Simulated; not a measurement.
# Li4LuAl2: a trial structure relaxed, part 2 of 2

Where does this trial cell of Li4LuAl2 go when cell and atoms are let free?

DFT PBE, scalar-relativistic, plane waves, PAW.

### Step 4. Relaxation on the finer mesh

The end of the coarse run is made exact in the group found at a tolerance of 0.06 Å and reduced to its primitive cell.

input.yaml

```yaml
crystal:
  lattice:
    - [0.0, 4.2205929486, 4.2205929486]
    - [4.2205929486, 0.0, 4.2205929486]
    - [4.2205929486, 4.2205929486, 0.0]
  atoms:
    - { symbol: Li, position: [0.8498821265, 0.4503536205, 0.8498821265] }
    - { symbol: Li, position: [0.8498821265, 0.8498821265, 0.8498821265] }
    - { symbol: Li, position: [0.4503536205, 0.8498821265, 0.8498821265] }
    - { symbol: Li, position: [0.8498821265, 0.8498821265, 0.4503536205] }
    - { symbol: Lu, position: [0.25, 0.25, 0.25] }
    - { symbol: Al, position: [0.5, 0.5, 0.5] }
    - { symbol: Al, position: [0.0, 0.0, 0.0] }
basis:
  ecutwfc: 420
kpoints:
  mp_grid: { grid: [8, 8, 8] }
hamiltonian:
  xc: pbe
scf:
  occupations: { method: gaussian, width: 0.1 }
output:
  forces: true
  stress: true
  eigenvalues: true
  write_density: true
  write_potential: true
  elf: true
  volumetric_format: npy
relax:
  adjacent_minimum: "off"
  f_tol: 0.01
  max_steps: 80
  cell: { stress_tol: 0.05 }
```

Launch:

```
$ dft run input.yaml --threads 1 --pin off --max-ram 2560MiB --backend cpu --events-out ev --progress --plain --runs-dir out
```

Standard output:

```text
Warning: RAYON_NUM_THREADS=1 ignored (pool sized by the plan → 1); use --threads N
[... 10 set-up lines as earlier in the session ...]
Crystal: 7 atoms, lattice volume = 150.366 Å³
Basis set: ecut = 420 eV, 2891 PW (Γ), exchange–correlation on 80×80×80 points (8 copies of the dense FFT grid, shifted against one another)
Bands: 29, of which v1, the nominal top of the filled ones, is band 22 counted from 1 (21 counted from 0)
[... 1 set-up line as earlier in the session ...]
Space group: F-43m (ITA 216), of the structure as read, at distance tolerance 5.3e-5 Å
k-points: 29 of 512 (time reversal used)
[... 10 set-up lines as earlier in the session ...]
SCF iter   1: F=—  HF=-16622.478446 eV  |F-HF|=—  |Δ(HF+E_count)|=         —  Δρ=2.21e-3  dr2=1.23e-2  ethr=1.77e-3  ⟨swp⟩=7.0  Hψ=3959  notcnv=0
preconditioner: auto → Kerker (q_TF=auto, 2.215 Å⁻¹)  [metal: Δε(μ)=0.029 eV  Ē_g=6.186 eV  σ=0.100 eV  W_gap=0.16  n_scr=26 (ndim 8)  ℏωp=15.7 eV  f_vac=0.000  D(μ)=3.94/eV (n_scr^D=26)]
SCF iter   2: F=—  HF=-16622.478381 eV  |F-HF|=—  |Δ(HF+E_count)|=   6.54e-5  Δρ=1.46e-3  dr2=5.45e-3  ethr=2.87e-5  ⟨swp⟩=1.3  Hψ=1094  notcnv=0
SCF iter   3: F=—  HF=-16622.479017 eV  |F-HF|=—  |Δ(HF+E_count)|=   6.36e-4  Δρ=6.03e-4  dr2=4.43e-4  ethr=1.27e-5  ⟨swp⟩=2.0  Hψ=1157  notcnv=0
SCF iter   4: F=—  HF=-16622.478229 eV  |F-HF|=—  |Δ(HF+E_count)|=   7.88e-4  Δρ=2.28e-4  dr2=2.15e-4  ethr=1.03e-6  ⟨swp⟩=2.6  Hψ=1443  notcnv=0
SCF iter   5: F=—  HF=-16622.478168 eV  |F-HF|=—  |Δ(HF+E_count)|=   6.17e-5  Δρ=1.17e-4  dr2=4.83e-5  ethr=5.00e-7  ⟨swp⟩=2.0  Hψ=1129  notcnv=0
SCF iter   6: F=—  HF=-16622.478152 eV  |F-HF|=—  |Δ(HF+E_count)|=   1.60e-5  Δρ=1.76e-5  dr2=6.41e-7  ethr=1.12e-7  ⟨swp⟩=2.0  Hψ=895  notcnv=0
SCF iter   7: F=—  HF=-16622.478152 eV  |F-HF|=—  |Δ(HF+E_count)|=   2.20e-7  Δρ=5.34e-6  dr2=6.45e-8  ethr=2.33e-10  ⟨swp⟩=13.9  Hψ=7486  notcnv=0
SCF iter   8: F=-16622.478152 eV  HF=-16622.478152 eV  |F-HF|=5.97e-9  |Δ(HF+E_count)|=   3.37e-8  Δρ=1.15e-6  dr2=4.30e-9  ethr=1.50e-10  ⟨swp⟩=9.0  Hψ=5063  notcnv=0
SCF 1 converged in 8 iterations: F = -16622.478152 eV  dr2 = 4.30e-9
relax step   1: F+E_penalty+E_count = -16622.47815180 eV  Δ(F+E_penalty+E_count) = +0.000e0 eV  max|allowed force component| = 4.024e-4 eV/Å  Δτ_max = 0.0000 Å  P = -0.217 GPa  Ω = 150.366 Å³  (8 SCF iters, dr2 threshold 1.00e-7 eV, accepted)
Crystal: 7 atoms, lattice volume = 149.613 Å³
[... 2 set-up lines as earlier in the session ...]
iter 1 solved again at ethr=8.44e-7 eV; its pass at ethr=3.10e-3 eV (dr2=3.63e-4 eV) is discarded
SCF iter   1: F=—  HF=-16622.479084 eV  |F-HF|=—  |Δ(HF+E_count)|=         —  Δρ=2.46e-4  dr2=3.78e-4  ethr=8.44e-7  ⟨swp⟩=2.6  Hψ=4121  notcnv=0
preconditioner: auto → Kerker (q_TF=auto, 2.216 Å⁻¹)  [metal: Δε(μ)=0.035 eV  Ē_g=6.209 eV  σ=0.100 eV  W_gap=0.19  n_scr=26 (ndim 8)  ℏωp=15.8 eV  f_vac=0.000  D(μ)=3.94/eV (n_scr^D=26)]
SCF iter   2: F=—  HF=-16622.479024 eV  |F-HF|=—  |Δ(HF+E_count)|=   5.98e-5  Δρ=1.23e-4  dr2=9.42e-5  ethr=8.44e-7  ⟨swp⟩=1.0  Hψ=841  notcnv=0
SCF iter   3: F=—  HF=-16622.479011 eV  |F-HF|=—  |Δ(HF+E_count)|=   1.32e-5  Δρ=6.83e-5  dr2=7.70e-6  ethr=2.19e-7  ⟨swp⟩=2.0  Hψ=1221  notcnv=0
SCF iter   4: F=—  HF=-16622.479001 eV  |F-HF|=—  |Δ(HF+E_count)|=   1.01e-5  Δρ=2.37e-5  dr2=1.43e-6  ethr=1.79e-8  ⟨swp⟩=2.0  Hψ=1386  notcnv=0
SCF iter   5: F=—  HF=-16622.479000 eV  |F-HF|=—  |Δ(HF+E_count)|=   3.00e-7  Δρ=9.14e-6  dr2=2.24e-7  ethr=3.33e-9  ⟨swp⟩=2.0  Hψ=1465  notcnv=0
SCF iter   6: F=-16622.479000 eV  HF=-16622.479000 eV  |F-HF|=4.94e-9  |Δ(HF+E_count)|=   9.01e-8  Δρ=1.41e-6  dr2=6.71e-9  ethr=2.73e-10  ⟨swp⟩=8.5  Hψ=5131  notcnv=0
SCF 2 converged in 6 iterations: F = -16622.479000 eV  dr2 = 6.71e-9
  Residual-converged pass: ⟨swp⟩=1.0  Hψ=957  notcnv=0  max |occ|·‖R‖ = 7.0e-9 eV (tolerance 1.0e-8 eV)  dr2=6.71e-9  dr2_onsite=5.77e-9  max |Δocc| = 1.1e-11
relax step   2: F+E_penalty+E_count = -16622.47900032 eV  Δ(F+E_penalty+E_count) = -8.485e-4 eV  max|allowed force component| = 6.847e-3 eV/Å  Δτ_max = 0.0013 Å  P = -0.114 GPa  Ω = 149.613 Å³  energy of the carried Pulay correction = +9.980e-5 eV  (6 SCF iters, dr2 threshold 1.17e-7 eV, accepted)
Crystal: 7 atoms, lattice volume = 148.617 Å³
iter 1 solved again at ethr=1.70e-6 eV; its pass at ethr=3.10e-3 eV (dr2=7.33e-4 eV) is discarded
SCF iter   1: F=—  HF=-16622.479325 eV  |F-HF|=—  |Δ(HF+E_count)|=         —  Δρ=3.43e-4  dr2=7.62e-4  ethr=1.70e-6  ⟨swp⟩=2.3  Hψ=3932  notcnv=0
preconditioner: auto → Kerker (q_TF=auto, 2.219 Å⁻¹)  [metal: Δε(μ)=0.032 eV  Ē_g=6.216 eV  σ=0.100 eV  W_gap=0.18  n_scr=26 (ndim 8)  ℏωp=15.8 eV  f_vac=0.000  D(μ)=3.89/eV (n_scr^D=26)]
SCF iter   2: F=—  HF=-16622.479186 eV  |F-HF|=—  |Δ(HF+E_count)|=   1.39e-4  Δρ=1.82e-4  dr2=2.09e-4  ethr=1.70e-6  ⟨swp⟩=1.6  Hψ=860  notcnv=0
SCF iter   3: F=—  HF=-16622.479152 eV  |F-HF|=—  |Δ(HF+E_count)|=   3.44e-5  Δρ=9.47e-5  dr2=1.63e-5  ethr=4.87e-7  ⟨swp⟩=2.0  Hψ=1221  notcnv=0
SCF iter   4: F=—  HF=-16622.479132 eV  |F-HF|=—  |Δ(HF+E_count)|=   1.94e-5  Δρ=3.05e-5  dr2=2.54e-6  ethr=3.79e-8  ⟨swp⟩=2.0  Hψ=1428  notcnv=0
SCF iter   5: F=—  HF=-16622.479131 eV  |F-HF|=—  |Δ(HF+E_count)|=   8.25e-7  Δρ=1.07e-5  dr2=3.02e-7  ethr=5.91e-9  ⟨swp⟩=2.0  Hψ=1004  notcnv=0
SCF iter   6: F=-16622.479131 eV  HF=-16622.479131 eV  |F-HF|=3.46e-9  |Δ(HF+E_count)|=   8.62e-8  Δρ=2.27e-6  dr2=1.38e-8  ethr=7.53e-11  ⟨swp⟩=6.7  Hψ=5411  notcnv=0
SCF 3 converged in 6 iterations: F = -16622.479131 eV  dr2 = 1.38e-8
relax step   3: F+E_penalty+E_count = -16622.47913136 eV  Δ(F+E_penalty+E_count) = -1.310e-4 eV  max|allowed force component| = 2.418e-2 eV/Å  Δτ_max = 0.0035 Å  P = +0.049 GPa  Ω = 148.617 Å³  energy of the carried Pulay correction = +2.327e-4 eV  (6 SCF iters, dr2 threshold 3.24e-8 eV, rejected (line search))
Crystal: 7 atoms, lattice volume = 149.129 Å³
iter 1 solved again at ethr=8.30e-7 eV; its pass at ethr=3.10e-3 eV (dr2=3.57e-4 eV) is discarded
SCF iter   1: F=—  HF=-16622.479409 eV  |F-HF|=—  |Δ(HF+E_count)|=         —  Δρ=2.41e-4  dr2=3.76e-4  ethr=8.30e-7  ⟨swp⟩=2.3  Hψ=3922  notcnv=0
preconditioner: auto → Kerker (q_TF=auto, 2.218 Å⁻¹)  [metal: Δε(μ)=0.037 eV  Ē_g=6.216 eV  σ=0.100 eV  W_gap=0.20  n_scr=26 (ndim 8)  ℏωp=15.8 eV  f_vac=0.000  D(μ)=3.94/eV (n_scr^D=26)]
SCF iter   2: F=—  HF=-16622.479343 eV  |F-HF|=—  |Δ(HF+E_count)|=   6.65e-5  Δρ=1.29e-4  dr2=1.08e-4  ethr=8.30e-7  ⟨swp⟩=1.5  Hψ=855  notcnv=0
SCF iter   3: F=—  HF=-16622.479321 eV  |F-HF|=—  |Δ(HF+E_count)|=   2.19e-5  Δρ=4.93e-5  dr2=4.47e-6  ethr=2.52e-7  ⟨swp⟩=2.0  Hψ=1222  notcnv=0
SCF iter   4: F=—  HF=-16622.479312 eV  |F-HF|=—  |Δ(HF+E_count)|=   8.62e-6  Δρ=1.74e-5  dr2=7.66e-7  ethr=1.04e-8  ⟨swp⟩=2.0  Hψ=1459  notcnv=0
SCF iter   5: F=—  HF=-16622.479312 eV  |F-HF|=—  |Δ(HF+E_count)|=   3.00e-7  Δρ=5.60e-6  dr2=4.77e-8  ethr=1.78e-9  ⟨swp⟩=2.6  Hψ=1169  notcnv=0
SCF iter   6: F=—  HF=-16622.479312 eV  |F-HF|=—  |Δ(HF+E_count)|=   2.52e-9  Δρ=1.32e-6  dr2=3.71e-9  ethr=1.11e-10  ⟨swp⟩=2.3  Hψ=1354  notcnv=0
SCF iter   7: F=—  HF=-16622.479312 eV  |F-HF|=—  |Δ(HF+E_count)|=  1.93e-10  Δρ=2.50e-7  dr2=1.23e-10  ethr=8.64e-12  ⟨swp⟩=2.4  Hψ=1215  notcnv=0
SCF iter   8: F=-16622.479312 eV  HF=-16622.479312 eV  |F-HF|=3.64e-12  |Δ(HF+E_count)|=  1.09e-11  Δρ=5.36e-8  dr2=3.43e-12  ethr=1.00e-12  ⟨swp⟩=6.1  Hψ=3794  notcnv=0
SCF 4 converged in 8 iterations: F = -16622.479312 eV  dr2 = 3.43e-12
relax step   4: F+E_penalty+E_count = -16622.47931190 eV  Δ(F+E_penalty+E_count) = -3.116e-4 eV  max|allowed force component| = 1.445e-3 eV/Å  Δτ_max = 0.0005 Å  P = -0.041 GPa  Ω = 149.129 Å³  energy of the carried Pulay correction = +1.643e-4 eV  (8 SCF iters, accepted)
Initial wavefunctions: pseudopotential atomic-orbital guess (no wavefunctions were taken with the density)
iter 1 solved again at ethr=1.12e-6 eV; its pass at ethr=3.10e-3 eV (dr2=4.82e-4 eV) is discarded
SCF iter   1: F=—  HF=-16622.479148 eV  |F-HF|=—  |Δ(HF+E_count)|=         —  Δρ=6.20e-6  dr2=8.14e-9  ethr=1.12e-6  ⟨swp⟩=3.0  Hψ=5699  notcnv=0
eigensolver tolerance schedule: the retry pair's looser diagonalisation over-reported the residual by 59236.67 of it (diagonalisation noise at an unbounded share of the residual, at the tolerance the schedule requests for it); recorded, not acted on — ethr = c·dr2/N_el stays at c = 1.0e-1
preconditioner: auto → Kerker (q_TF=auto, 2.218 Å⁻¹)  [metal: Δε(μ)=0.035 eV  Ē_g=6.215 eV  σ=0.100 eV  W_gap=0.20  n_scr=26 (ndim 8)  ℏωp=15.8 eV  f_vac=0.000  D(μ)=3.92/eV (n_scr^D=26)]
SCF iter   2: F=—  HF=-16622.479147 eV  |F-HF|=—  |Δ(HF+E_count)|=   7.39e-7  Δρ=4.09e-6  dr2=1.00e-8  ethr=1.89e-11  ⟨swp⟩=3.6  Hψ=2117  notcnv=0
SCF iter   3: F=—  HF=-16622.479147 eV  |F-HF|=—  |Δ(HF+E_count)|=  1.82e-11  Δρ=2.65e-6  dr2=2.16e-9  ethr=1.89e-11  ⟨swp⟩=2.0  Hψ=1317  notcnv=0
SCF iter   4: F=—  HF=-16622.479147 eV  |F-HF|=—  |Δ(HF+E_count)|=   5.43e-9  Δρ=2.77e-7  dr2=7.49e-11  ethr=5.02e-12  ⟨swp⟩=2.0  Hψ=1466  notcnv=0
SCF iter   5: F=-16622.479147 eV  HF=-16622.479147 eV  |F-HF|=7.28e-12  |Δ(HF+E_count)|=  5.82e-11  Δρ=1.41e-7  dr2=1.91e-11  ethr=1.00e-12  ⟨swp⟩=6.6  Hψ=3932  notcnv=0
SCF 5 converged in 5 iterations: F = -16622.479147 eV  dr2 = 1.91e-11
relax step   5: F+E_penalty+E_count = -16622.47914717 eV  Δ(F+E_penalty+E_count) = +1.647e-4 eV  max|allowed force component| = 1.444e-3 eV/Å  Δτ_max = 0.0000 Å  P = -0.042 GPa  Ω = 149.129 Å³  stress off target by 4.20e-2 GPa  SCF on the basis re-selected at this cell (its energy is not comparable with the rows above)  (5 SCF iters)
basis re-selected at this cell: Δ(F+E_penalty+E_count) = +1.647e-4 eV, ΔP = -0.001 GPa vs the last step (what re-selecting the basis moved, of the pressure what is left beyond the Pulay correction that the steps carried, after the strain that the cell walked since its last selection, with what the two solves' SCF thresholds leave and, on support functions, any second-order correction that the steps lacked; it is no measure of the basis error at this ecutwfc). This SCF's stress stands 4.20e-2 GPa from its target on what of the cell is left free (relax.cell.stress_tol is 5.00e-2 GPa) and its largest allowed force component is 1.44e-3 eV/Å (relax.f_tol is 1.00e-2 eV/Å): within both
SCF converged after 5 iterations
Free energy (F): -16622.479147 eV
Harris-Foulkes:  -16622.479147 eV  (|F-HF|=7.28e-12)
Internal energy: -16622.459540 eV  (E = F + TS)
E sigma→0 (E₀):  -16622.469343 eV
Entropy (-TS):   -0.019607 eV (-2.801 meV/atom)
Fermi energy:    4.702394 eV
--- Per-component energies (eV) ---
  E_band       = -569.510661
  E_kinetic    = 538.425805
  E_local      = -9422.864579  (includes V_loc(G=0)·N_el)
  E_nonlocal   = 467.157853
  E_hartree    = 3955.842370
  E_xc         = -332.791958
  E_vxc        = -361.090710  (∫ρ·V_xc dr)
  E_paw        = -8392.169446  (= ΣΔE_a)
  E_vpaw       = 297.176419  (= ΣTr[D̂ρ^β])
  E_aug_tail   = 0.000091  (compensation charges beyond the density's cutoff)
  E_ewald      = -3436.059677
  E_smearing   = -0.019607  (= −TS)
  E_closure    = 0.000000  (closes the sum)
  Σ components = -16622.479147   (vs F -16622.479147, Δ=0.00e0)
--- Forces (eV/Å), atoms counted from 1 ---
  atom   1  Li    -0.00144376     0.00144376    -0.00144376
  atom   2  Li     0.00144376     0.00144376     0.00144376
  atom   3  Li     0.00144376    -0.00144376    -0.00144376
  atom   4  Li    -0.00144376    -0.00144376     0.00144376
  atom   5  Lu     0.00000000     0.00000000     0.00000000
  atom   6  Al    -0.00000000     0.00000000     0.00000000
  atom   7  Al    -0.00000000    -0.00000000    -0.00000000
  max |Σ_I F_I| component: 5.28e-17 eV/Å
--- Stress (GPa, compression-positive) ---
       -0.042023      -0.000000      -0.000000
       -0.000000      -0.042023       0.000000
       -0.000000      -0.000000      -0.042023
  P = ⅓ Tr σ = -0.0420 GPa (-0.420 kbar)
--- Band table (eV; the first three rows and the last of 29) ---
  k-point 0: bands = ["-52.8067", "-41.6680", "-41.5860", "-41.5860", "-41.5860", "-23.3927", "-23.3927", "-23.3927", "-1.5821", "-1.5001", "-1.5001", "-1.5001", "-1.4969", "-1.4951", "-1.4951", "-1.4951", "1.4961", "3.3114", "3.3114", "3.3114", "5.1994", "5.1994", "5.2567", "5.9845", "5.9845", "5.9845", "6.5199", "6.5199", "6.5199"]
  k-point 1: bands = ["-52.8067", "-41.6679", "-41.5862", "-41.5860", "-41.5860", "-23.3928", "-23.3928", "-23.3928", "-1.5157", "-1.5000", "-1.5000", "-1.4992", "-1.4953", "-1.4953", "-1.4951", "-1.4803", "1.2884", "3.3502", "3.3502", "3.4139", "4.9783", "4.9783", "5.0829", "5.5103", "5.9810", "5.9810", "6.7687", "6.8303", "6.8303"]
  k-point 2: bands = ["-52.8067", "-41.6675", "-41.5865", "-41.5860", "-41.5860", "-23.3930", "-23.3928", "-23.3928", "-1.5026", "-1.4998", "-1.4998", "-1.4973", "-1.4957", "-1.4957", "-1.4951", "-1.2510", "0.8272", "3.4397", "3.4595", "3.4595", "4.5367", "4.6005", "4.6005", "5.4990", "5.9702", "5.9702", "7.4288", "7.4288", "7.4516"]
  k-point 28: bands = ["-52.8067", "-41.6667", "-41.5873", "-41.5860", "-41.5860", "-23.3931", "-23.3931", "-23.3930", "-1.5009", "-1.5001", "-1.4994", "-1.4963", "-1.4962", "-1.4962", "-1.4938", "-0.2182", "0.2150", "1.5295", "2.3557", "4.1504", "4.2354", "4.7598", "5.3473", "5.9450", "6.4754", "7.2187", "7.2505", "7.6412", "7.9885"]
--- Relaxed structure (4 steps of the walk, 3 accepted, 1 SCFs on fresh bases) ---
  F+E_penalty+E_count = -16622.47914717 eV   max|allowed force component| = 1.444e-3 eV/Å   (the final SCF, on the basis selected at the relaxed cell)
  cell:  # Å, volume = 149.1292 Å³
    - [1.2228892878949416e-33, 4.208986616683385, 4.208986616683385]
    - [4.208986616683385, 6.369215041119487e-34, 4.208986616683385]
    - [4.208986616683385, 4.208986616683385, 1.6814727708555446e-33]
  atoms:
    - { symbol: Li, position: [0.8498243780513292, 0.45052686584601254, 0.8498243780513292] }
    - { symbol: Li, position: [0.8498243780513292, 0.8498243780513292, 0.8498243780513292] }
    - { symbol: Li, position: [0.45052686584601254, 0.8498243780513292, 0.8498243780513292] }
    - { symbol: Li, position: [0.8498243780513292, 0.8498243780513292, 0.45052686584601254] }
    - { symbol: Lu, position: [0.25, 0.25, 0.25] }
    - { symbol: Al, position: [0.5, 0.5, 0.5] }
    - { symbol: Al, position: [5.504653961909239e-21, 1.5836259894277857e-34, -1.8348846539696066e-21] }
```

Wall time 2.2 min (1 thread of Arm Neoverse N1, shared host); peak memory 0.42 GiB.

The steps of the relaxation:

| step | energy from step 1 (eV/cell) | largest force component (eV/Å) | pressure (GPa) | volume (Å³) |
| --- | --- | --- | --- | --- |
| 1 | 0.0000 | 0.0004 | -0.22 | 150.37 |
| 2 | -0.0008 | 0.0068 | -0.11 | 149.61 |
| 3 | -0.0010 | 0.0242 | 0.05 | 148.62 |
| 4 | -0.0012 | 0.0014 | -0.04 | 149.13 |
| 5 | -0.0010 | 0.0014 | -0.04 | 149.13 |

Step 1 is the start. Step 5 repeats the geometry before it on a plane-wave basis chosen anew for that cell, so its energy need not be comparable with the rows above. Step 3 was tried and not accepted.

Lengths and angles in the start's conventional setting:

|  | before | after | change |
| --- | --- | --- | --- |
| a (Å) | 8.441 | 8.418 | -0.3 % |
| b (Å) | 8.441 | 8.418 | -0.3 % |
| c (Å) | 8.441 | 8.418 | -0.3 % |
| volume (Å³/atom) | 21.48 | 21.30 | -0.8 % |
| shortest distance (Å) | 2.195 | 2.190 | -0.2 % |
| space group (0.01 Å) | F-43m | F-43m | same |

Forces and stress were held to the start's 24 operations: a distortion of lower symmetry was not tested.

The maps below are laid out on this run's own conventional cell (a, b, c = 8.418, 8.418, 8.418 Å).

Density in a lattice plane of the grid's cell (edges 8.42 and 8.42 Å, at 0.000 of the third edge), which holds Al.

Ten even steps from ' ' (0.06 e/Å³) to '@' (0.21 e/Å³):
```
::++@@%%==..  ..::++**--::--**++::..  ..==%%@@++
@@@@@@**--..    ..--**********--..    ..--**@@@@
****==--..        ..::======::..        ..--==**
::::....              ......              ....::
                        ..                      
....              ....::::::....              ..
====::..        ..--++******++--..        ..::==
******--..    ..--**@@@@@@@@@@**--..    ..--****
::--**++::..  ..==%%@@++::++@@%%==..  ..::++**--
  ..++**--..  ::++@@##::..::##@@++::....--**++..
::--**++::..  ..==%%@@++::++@@%%==..  ..::++**--
******--..    ..--**@@@@@@@@@@**--..    ..--****
====::..        ..--==******==--..        ..::==
....              ....::::::....              ..
..                                              
::::....              ......              ....::
****++--..        ..::======::..        ..--++**
@@@@@@**--..    ..--**********--..    ..--**@@@@
::++@@%%==..  ..::++**--::--**++::..  ..==%%@@++
..::##@@++::....--**++..  ..++**--..  ::++@@##::
```
Columns run along the first of these edges and rows up along the second, over one cell in 24 and 20 even steps from the bottom left corner. Atoms in the plane (fractional): Al at (0.00, 0.50), Al at (0.50, 0.00), Al at (0.00, 0.00), Al at (0.50, 0.50).

ELF in the same plane.

Values, 12 rows by 12 columns:
```
0.44 0.76 0.65 0.39 0.56 0.75 0.45 0.75 0.56 0.39 0.65 0.77
0.73 0.65 0.39 0.33 0.42 0.56 0.63 0.56 0.42 0.33 0.39 0.65
0.42 0.39 0.33 0.32 0.33 0.39 0.42 0.39 0.33 0.32 0.33 0.39
0.63 0.56 0.42 0.33 0.39 0.65 0.74 0.65 0.39 0.33 0.42 0.56
0.45 0.75 0.56 0.39 0.65 0.76 0.44 0.77 0.65 0.39 0.56 0.75
0.78 0.45 0.63 0.42 0.73 0.44 0.65 0.44 0.74 0.42 0.63 0.45
0.45 0.75 0.56 0.39 0.65 0.77 0.44 0.76 0.65 0.39 0.56 0.75
0.63 0.56 0.42 0.33 0.39 0.65 0.73 0.65 0.39 0.33 0.42 0.56
0.42 0.39 0.33 0.32 0.33 0.39 0.42 0.39 0.33 0.32 0.33 0.39
0.74 0.65 0.39 0.33 0.42 0.56 0.63 0.56 0.42 0.33 0.39 0.65
0.44 0.77 0.65 0.39 0.56 0.75 0.45 0.75 0.56 0.39 0.65 0.76
0.65 0.44 0.74 0.42 0.63 0.45 0.78 0.45 0.63 0.42 0.73 0.44
```
Columns run along the first of these edges and rows up along the second, over one cell in 12 and 12 even steps from the bottom left corner. Atoms in the plane (fractional): Al at (0.00, 0.50), Al at (0.50, 0.00), Al at (0.00, 0.00), Al at (0.50, 0.50).

Both are smooth fields of the valence electrons: close to the nuclei they are not physical.

Maxima of ELF outside the ion cores: 0.92 beside Li, off the lines to its neighbours, 1.3 Å from Li; 0.85 beside Al, off the lines to its neighbours, 1.2 Å from Al; 0.80 in the shell around Al, 1.0 Å from Al.

### Step 5. Variant: occupations.method cold, occupations.width 0.005

input.yaml, as its differences from that of step 4:

```diff
@@ -20,11 +20,7 @@
 scf:
-  occupations: { method: gaussian, width: 0.1 }
+  occupations: { method: cold, width: 0.005 }
 output:
   forces: true
+  eigenvalues: true
   stress: true
-  eigenvalues: true
-  write_density: true
-  write_potential: true
-  elf: true
-  volumetric_format: npy
 relax:
```

Launch:

```
$ dft run input.yaml --threads 1 --pin off --max-ram 2560MiB --backend cpu --events-out ev --progress --plain --runs-dir out
```

Standard output (excerpt; [...] marks lines left out):

```text
Warning: RAYON_NUM_THREADS=1 ignored (pool sized by the plan → 1); use --threads N
[...]
[... 5 set-up lines as earlier in the session ...]
[...]
Crystal: 7 atoms, lattice volume = 150.366 Å³
[...]
  atoms:
    - { symbol: Li, position: [0.8498148660511392, 0.45055540184658216, 0.8498148660511393] }
    - { symbol: Li, position: [0.8498148660511392, 0.8498148660511392, 0.8498148660511392] }
    - { symbol: Li, position: [0.45055540184658216, 0.8498148660511392, 0.8498148660511393] }
    - { symbol: Li, position: [0.8498148660511392, 0.8498148660511392, 0.45055540184658216] }
    - { symbol: Lu, position: [0.25, 0.25, 0.25] }
    - { symbol: Al, position: [0.5, 0.5, 0.5] }
    - { symbol: Al, position: [9.174423269849049e-21, -7.339538615879216e-21, -5.504653961909273e-21] }
```

Wall time 1.9 min (1 thread of Arm Neoverse N1, shared host); peak memory 0.42 GiB.

```csv
run,ending,energy change,pressure (GPa),gap (eV),force (eV/Å),cycles,time
step 4,converged,0,0.0,0.00,0.00,-,2.2 min
variant,converged,+0.1 meV/atom (σ→0),0.0,0.00,0.00,31,1.9 min
```

Changing the smearing hardly moves the energy: +0.1 meV/atom.

### Step 6. Outcome

The summary covers parts 1 to 2. Changes of volume or cell count from the first structure of part 1.

| quantity | value |
| --- | --- |
| symmetry at the end (tolerance 0.05 Å) | space group F-43m (No. 216) |
| conventional cell | a = 8.418 Å, b = 8.418 Å, c = 8.418 Å, α = 90.00°, β = 90.00°, γ = 90.00° |
| volume | 21.30 Å³/atom |
| energy over the elements | +0.53 eV/atom |
| gap on the mesh | none (metal) |

What this shows: The space group F-43m (No. 216) is kept, and the volume per atom grows by 105.8 % from the first guess. The formation energy is positive, so the separate elements lie lower. No finished test with a distortion of lower symmetry is shown, so the end may be a saddle point. The runs treat Lu without spin-orbit coupling.
